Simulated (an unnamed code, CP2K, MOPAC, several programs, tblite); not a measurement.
# Hg4TeO3: cheap methods against density-functional theory

Hg4TeO3 is computed with 9 methods of unlike cost, up to r2SCAN.

Method: no spin polarisation, static lattice; gaps from single points on the cell relaxed beforehand with r²SCAN, in MOPAC, tblite, CP2K, the unnamed code (versions at each run).

### 1 The structure to begin with

Symmetry: P-43m, No. 215, cubic system. Conventional cell: a = 5.527 Å, b = 5.527 Å, c = 5.527 Å, α = 90.00°, β = 90.00°, γ = 90.00°. Around O (site symmetry -42m) lie 4 Hg at 2.30 Å. Around Hg (site symmetry 3m) lie 3 O at 2.30 Å and 1 Te at 2.73 Å. Te (site symmetry -43m) is surrounded by 4 Hg at 2.73 Å.

Coordinates:

```cif
data_structure
_symmetry_space_group_name_H-M 'P-43m'
_symmetry_Int_Tables_number 215
_cell_length_a 5.5271
_cell_length_b 5.5271
_cell_length_c 5.5271
_cell_angle_alpha 90.000
_cell_angle_beta 90.000
_cell_angle_gamma 90.000
_cell_volume 168.85
loop_
_atom_site_label
_atom_site_type_symbol
_atom_site_symmetry_multiplicity
_atom_site_Wyckoff_symbol
_atom_site_fract_x
_atom_site_fract_y
_atom_site_fract_z
_atom_site_occupancy
O1 O 3 d 0.50000 0.00000 0.00000 1
Hg1 Hg 4 e 0.21513 0.78487 0.78487 1
Te1 Te 1 b 0.50000 0.50000 0.50000 1
```

The structure type (ordered alloy on zincblende lattice) is imposed and need not be the compound's stable one.

**Question.** The methods are PM6, PM7, GFN1-xTB (tblite), GFN2-xTB (tblite), PBE/DZVP, PBE/SZV, coarse PBE, PBE, r2SCAN. What gap does r2SCAN give on this cell, and which other methods (full PBE left aside) come nearest to r2SCAN and farthest in gap, volume and bulk modulus?

| quantity | value |
| --- | --- |
| r2SCAN | no gap, 21.11 Å³/atom, B₀ 77 GPa |
| gap: nearest and farthest of the other methods | GFN1-xTB (tblite), GFN2-xTB (tblite), PBE/DZVP, PBE/SZV, coarse PBE (about 0.00 eV off); PM6 (+6.22 eV) |
| volume: nearest and farthest of the other methods | GFN2-xTB (tblite) (+3.1 %), PBE/SZV (+11.2 %) |
| bulk modulus: nearest and farthest of the other methods | PBE/DZVP (-17 %), PM7 (+130 %) |

For the gap (full PBE left aside), GFN1-xTB (tblite), GFN2-xTB (tblite), PBE/DZVP, PBE/SZV, coarse PBE tie for nearest to r2SCAN; PM6 is farthest. For the volume, of the 5 methods compared (full PBE left aside), GFN2-xTB (tblite) comes nearest to r2SCAN and PBE/SZV is farthest. For the bulk modulus, of the 5 methods compared (full PBE left aside), PBE/DZVP comes nearest to r2SCAN and PM7 is farthest. A minimal basis or a coarse cutoff and mesh shifts results by its own error, so closeness to r2SCAN can be chance. Cluster runs see only the k-points that fold onto the zone centre, so their gaps can miss the band edges. No volume is given for PM6, coarse PBE, which can hide a larger miss. CPU times: 1.7 min (r2SCAN). PM6, PM7 disagree with r2SCAN even on whether there is a gap. Semilocal functionals can close a small real gap, so r2SCAN's «no gap» may be its own error. r2SCAN is a yardstick, not the truth. Spin-orbit coupling is left out throughout.

Hardware used for the timed runs behind this: 1 to 2 threads of Arm Neoverse N1. The hosts were shared with other jobs. The unnamed code was a development build.
